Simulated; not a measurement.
# An O vacancy in spinel ZnGa2O4, 55 atoms, charge 0

How high is the barrier for this jump? The start is relaxed, a band joins it to the far end, and PBEsol and HSE06 are the levels used.

Method: density functional theory, PAW datasets, plane waves.

**1. Starting point**

55 atoms (8 Zn, 16 Ga, 31 O); a = 8.340 Å, b = 8.340 Å, c = 8.340 Å, α = 90.00°, β = 90.00°, γ = 90.00°. All atoms were shaken off their sites by about 0.02 Å along each axis. Defect site 1: (0.489, 0.489, 0.261).

The runs, in order: (2) PBEsol relaxation at the single k point (¼, ¼, ¼), on 1 × NVIDIA GB200 with 8 threads of Arm Neoverse-V2; (3) HSE06 single point at the single k point (¼, ¼, ¼), on 1 × NVIDIA GB200 with 8 threads of Arm Neoverse-V2; (4) PBEsol band at the single k point (¼, ¼, ¼), on 1 × NVIDIA GB200 with 8 threads of Arm Neoverse-V2; (5) HSE06 single point at the single k point (¼, ¼, ¼), on 1 × NVIDIA GB200 with 8 threads of Arm Neoverse-V2.

**2. Relaxing the atoms with PBEsol**

Input file in.yaml:

```yaml
crystal:
  lattice:
    - [8.340016, 0.000000, 0.000000]
    - [0.000000, 8.340016, 0.000000]
    - [0.000000, 0.000000, 8.340016]
  atoms:
    - { symbol: Zn, position: [0.875558, 0.375706, 0.378614] }
    - { symbol: Zn, position: [0.380651, 0.869468, 0.375146] }
    - { symbol: Zn, position: [0.377982, 0.375219, 0.877533] }
    - { symbol: Zn, position: [0.129842, 0.127421, 0.125955] }
    - { symbol: Zn, position: [0.878904, 0.877456, 0.878803] }
    - { symbol: Zn, position: [0.626320, 0.623939, 0.124638] }
    - { symbol: Zn, position: [0.628251, 0.125235, 0.622482] }
    - { symbol: Zn, position: [0.125274, 0.626216, 0.624056] }
    - { symbol: Ga, position: [0.499736, 0.000651, 0.002691] }
    - { symbol: Ga, position: [0.751460, 0.246631, 0.999817] }
    - { symbol: Ga, position: [0.748292, 0.001311, 0.250266] }
    - { symbol: Ga, position: [0.999373, 0.496841, 0.998030] }
    - { symbol: Ga, position: [0.251070, 0.748696, 0.000318] }
    - { symbol: Ga, position: [0.996845, 0.000808, 0.500506] }
    - { symbol: Ga, position: [0.499026, 0.502306, 0.501813] }
    - { symbol: Ga, position: [0.246190, 0.248960, 0.497149] }
    - { symbol: Ga, position: [0.249401, 0.494195, 0.247089] }
    - { symbol: Ga, position: [0.494386, 0.248980, 0.248908] }
    - { symbol: Ga, position: [0.749370, 0.751604, 0.498425] }
    - { symbol: Ga, position: [0.246059, 0.001045, 0.746498] }
    - { symbol: Ga, position: [0.751624, 0.500017, 0.748373] }
    - { symbol: Ga, position: [0.002918, 0.749131, 0.247106] }
    - { symbol: Ga, position: [0.998663, 0.246000, 0.751847] }
    - { symbol: Ga, position: [0.498023, 0.748676, 0.745997] }
    - { symbol: O, position: [0.512166, 0.007053, 0.238236] }
    - { symbol: O, position: [0.737144, 0.236500, 0.235156] }
    - { symbol: O, position: [0.513549, 0.241261, 0.012628] }
    - { symbol: O, position: [0.741997, 0.010602, 0.007005] }
    - { symbol: O, position: [0.011276, 0.512019, 0.239487] }
    - { symbol: O, position: [0.241341, 0.743294, 0.242946] }
    - { symbol: O, position: [0.012117, 0.738906, 0.012026] }
    - { symbol: O, position: [0.241058, 0.511163, 0.008425] }
    - { symbol: O, position: [0.013866, 0.012217, 0.734946] }
    - { symbol: O, position: [0.236573, 0.239735, 0.739789] }
    - { symbol: O, position: [0.012802, 0.234585, 0.510266] }
    - { symbol: O, position: [0.240798, 0.011587, 0.509259] }
    - { symbol: O, position: [0.258778, 0.256899, 0.259414] }
    - { symbol: O, position: [0.486435, 0.265327, 0.486397] }
    - { symbol: O, position: [0.258950, 0.486680, 0.490402] }
    - { symbol: O, position: [0.519073, 0.511970, 0.738725] }
    - { symbol: O, position: [0.738732, 0.740469, 0.737729] }
    - { symbol: O, position: [0.511569, 0.737197, 0.511845] }
    - { symbol: O, position: [0.742836, 0.514481, 0.513233] }
    - { symbol: O, position: [0.759877, 0.761747, 0.261164] }
    - { symbol: O, position: [0.987014, 0.993986, 0.259098] }
    - { symbol: O, position: [0.985410, 0.759975, 0.487735] }
    - { symbol: O, position: [0.760077, 0.989302, 0.487744] }
    - { symbol: O, position: [0.761130, 0.264740, 0.763294] }
    - { symbol: O, position: [0.987546, 0.489156, 0.760160] }
    - { symbol: O, position: [0.987032, 0.259205, 0.985701] }
    - { symbol: O, position: [0.761765, 0.486544, 0.989611] }
    - { symbol: O, position: [0.259835, 0.756322, 0.760322] }
    - { symbol: O, position: [0.484947, 0.984210, 0.761737] }
    - { symbol: O, position: [0.485648, 0.762042, 0.988604] }
    - { symbol: O, position: [0.267759, 0.991217, 0.988842] }
  symmetry: { detect: false }
kpoints:
  mp_grid: { grid: [1, 1, 1], shift: [0.25, 0.25, 0.25] }
hamiltonian:
  xc: pbesol
scf:
  occupations: { method: fermi_dirac, width: 0.01 }
relax:
  f_tol: 0.03
  max_steps: 80
  escape_saddle: false
  adjacent_minimum: "off"
output:
  forces: true
  eigenvalues: true
  populations: true
```

Run with:

```sh
> dft run in.yaml --threads 8 --pin off --max-ram 118750MiB --runs-dir r --events-out ev --progress --plain --backend cuda --devices 0, --max-vram 170GiB
```

Only the run's report was kept, not its log:

```tsv
item	value
plane waves	11363
k points	1
bands	300
electrons	490
SCF iterations of the last step	6
free energy (eV)	-103544.5232
E at zero smearing (eV)	-103544.5232
Fermi energy (eV)	10.664
largest force (eV/Å)	0.010 on atom 13
```

It took 4.4 s on 1 × NVIDIA GB200 with 8 threads of Arm Neoverse-V2, shared host; peak host memory 1.9 GiB.

Recorded steps of the relaxation:

```tsv
accepted step	energy change (eV)	largest force component (eV/Å)	SCF cycles
1	0.000	0.975	7
2	-0.416	0.502	6
3	-0.607	0.207	7
4	-0.643	0.174	6
5	-0.656	0.051	6
6	-0.658	0.040	7
7	-0.658	0.010	6
```

Largest shifts, less the median shift:

```tsv
atom	shift (Å)	dx	dy	dz
Zn6	0.326	-0.199	-0.180	0.185
O37	0.079	0.048	0.063	0.002
Ga17	0.075	0.032	0.068	0.002
Ga18	0.075	0.067	0.031	-0.013
O39	0.070	0.046	0.032	-0.042
O40	0.070	-0.067	-0.008	-0.019
Zn2	0.063	-0.040	0.047	-0.011
Ga24	0.058	0.023	0.004	0.053
```

The shell about the vacant site (Å):

```tsv
atom	before (Å)	after (Å)	own shift (Å)
Zn6	1.972	1.649	0.324
Ga17	2.000	1.969	0.075
Ga18	2.002	1.976	0.077
Ga15	2.011	1.981	0.041
O39	2.706	2.641	0.072
O38	2.645	2.643	0.040
O37	2.723	2.644	0.079
O42	2.949	2.957	0.018
```

Top filled level 9.518 eV, lowest empty level 11.811 eV: 2.29 eV apart at the single k point (¼, ¼, ¼).

**3. HSE06 on the final geometry**

Input file in.yaml:

```yaml
crystal:
  lattice:
    - [8.340016, 0.000000, 0.000000]
    - [0.000000, 8.340016, 0.000000]
    - [0.000000, 0.000000, 8.340016]
  atoms:
    - { symbol: Zn, position: [0.875525, 0.375621, 0.373586] }
    - { symbol: Zn, position: [0.376076, 0.875007, 0.373645] }
    - { symbol: Zn, position: [0.375899, 0.375404, 0.874549] }
    - { symbol: Zn, position: [0.125698, 0.125211, 0.124039] }
    - { symbol: Zn, position: [0.875033, 0.874548, 0.874300] }
    - { symbol: Zn, position: [0.602767, 0.602240, 0.146563] }
    - { symbol: Zn, position: [0.625853, 0.125123, 0.624534] }
    - { symbol: Zn, position: [0.125613, 0.625322, 0.624536] }
    - { symbol: Ga, position: [0.500953, 0.997240, 0.000454] }
    - { symbol: Ga, position: [0.750975, 0.249649, 0.998927] }
    - { symbol: Ga, position: [0.749414, 0.997006, 0.248786] }
    - { symbol: Ga, position: [0.997746, 0.500438, 0.000541] }
    - { symbol: Ga, position: [0.250047, 0.750517, 0.998884] }
    - { symbol: Ga, position: [0.000699, 0.000199, 0.498690] }
    - { symbol: Ga, position: [0.502310, 0.501807, 0.498120] }
    - { symbol: Ga, position: [0.251023, 0.250596, 0.498475] }
    - { symbol: Ga, position: [0.253446, 0.502265, 0.247038] }
    - { symbol: Ga, position: [0.502662, 0.252564, 0.247103] }
    - { symbol: Ga, position: [0.750737, 0.750241, 0.499250] }
    - { symbol: Ga, position: [0.250957, 0.000397, 0.748893] }
    - { symbol: Ga, position: [0.749522, 0.500501, 0.752132] }
    - { symbol: Ga, position: [0.997537, 0.748864, 0.248829] }
    - { symbol: Ga, position: [0.000871, 0.250473, 0.748916] }
    - { symbol: Ga, position: [0.500985, 0.748988, 0.752110] }
    - { symbol: O, position: [0.511350, 0.013648, 0.238466] }
    - { symbol: O, position: [0.740050, 0.238198, 0.238032] }
    - { symbol: O, position: [0.512193, 0.237864, 0.009550] }
    - { symbol: O, position: [0.739134, 0.011111, 0.010566] }
    - { symbol: O, position: [0.014281, 0.510855, 0.238465] }
    - { symbol: O, position: [0.238672, 0.739661, 0.238010] }
    - { symbol: O, position: [0.011578, 0.738643, 0.010567] }
    - { symbol: O, position: [0.238384, 0.511740, 0.009485] }
    - { symbol: O, position: [0.012162, 0.011694, 0.737549] }
    - { symbol: O, position: [0.240064, 0.239570, 0.736749] }
    - { symbol: O, position: [0.012926, 0.239506, 0.509675] }
    - { symbol: O, position: [0.239978, 0.012476, 0.509678] }
    - { symbol: O, position: [0.264795, 0.264281, 0.259371] }
    - { symbol: O, position: [0.490865, 0.264255, 0.485076] }
    - { symbol: O, position: [0.264736, 0.490390, 0.485117] }
    - { symbol: O, position: [0.511354, 0.510839, 0.736261] }
    - { symbol: O, position: [0.738992, 0.738505, 0.738002] }
    - { symbol: O, position: [0.511756, 0.739190, 0.511104] }
    - { symbol: O, position: [0.739666, 0.511288, 0.511068] }
    - { symbol: O, position: [0.758316, 0.757781, 0.260933] }
    - { symbol: O, position: [0.988589, 0.988076, 0.259992] }
    - { symbol: O, position: [0.989414, 0.761387, 0.487870] }
    - { symbol: O, position: [0.761883, 0.988922, 0.487836] }
    - { symbol: O, position: [0.762122, 0.261459, 0.760238] }
    - { symbol: O, position: [0.988522, 0.489057, 0.761099] }
    - { symbol: O, position: [0.989539, 0.261432, 0.987813] }
    - { symbol: O, position: [0.758388, 0.488300, 0.991692] }
    - { symbol: O, position: [0.261945, 0.761641, 0.760234] }
    - { symbol: O, position: [0.489553, 0.988021, 0.761082] }
    - { symbol: O, position: [0.488813, 0.757835, 0.991710] }
    - { symbol: O, position: [0.261950, 0.989058, 0.987799] }
  symmetry: { detect: false }
kpoints:
  mp_grid: { grid: [1, 1, 1], shift: [0.25, 0.25, 0.25] }
hamiltonian:
  xc: hse06
scf:
  occupations: { method: fermi_dirac, width: 0.01 }
output:
  forces: true
  eigenvalues: true
  populations: true
  eigenstates: { kpoints: [[0.25, 0.25, 0.25]], e_range: [-6.0, 6.0], localisation: true }
```

Run with:

```sh
> dft run in.yaml --threads 8 --pin off --max-ram 118750MiB --runs-dir r --events-out ev --progress --plain --backend cuda --devices 0, --max-vram 170GiB
```

Only the run's report was kept, not its log:

```tsv
item	value
plane waves	11363
k points	1
bands	300
electrons	490
SCF iterations	16
outer exchange loops	2
free energy (eV)	-104692.4582
E at zero smearing (eV)	-104692.4582
Fermi energy (eV)	10.808
largest force (eV/Å)	0.273 on atom 54
```

It took 11 s on 1 × NVIDIA GB200 with 8 threads of Arm Neoverse-V2, shared host; peak host memory 2.7 GiB.

Spacing of the frontier levels at the single k point (¼, ¼, ¼): 3.40 eV (9.109 to 12.506 eV).

Frontier states and how far they spread:

```tsv
level (eV)	spin	filling	atoms sharing it	main element	its share	largest atom
0.00	both	2.00	10.7	O	0.42	Zn6 (0.23)
3.40	both	0.00	50.5	O	0.54	–
```

The largest force by HSE06 is 0.27 eV/Å, on O54: the geometry is not this level's minimum.

(Part 1 of 2 ends here.)
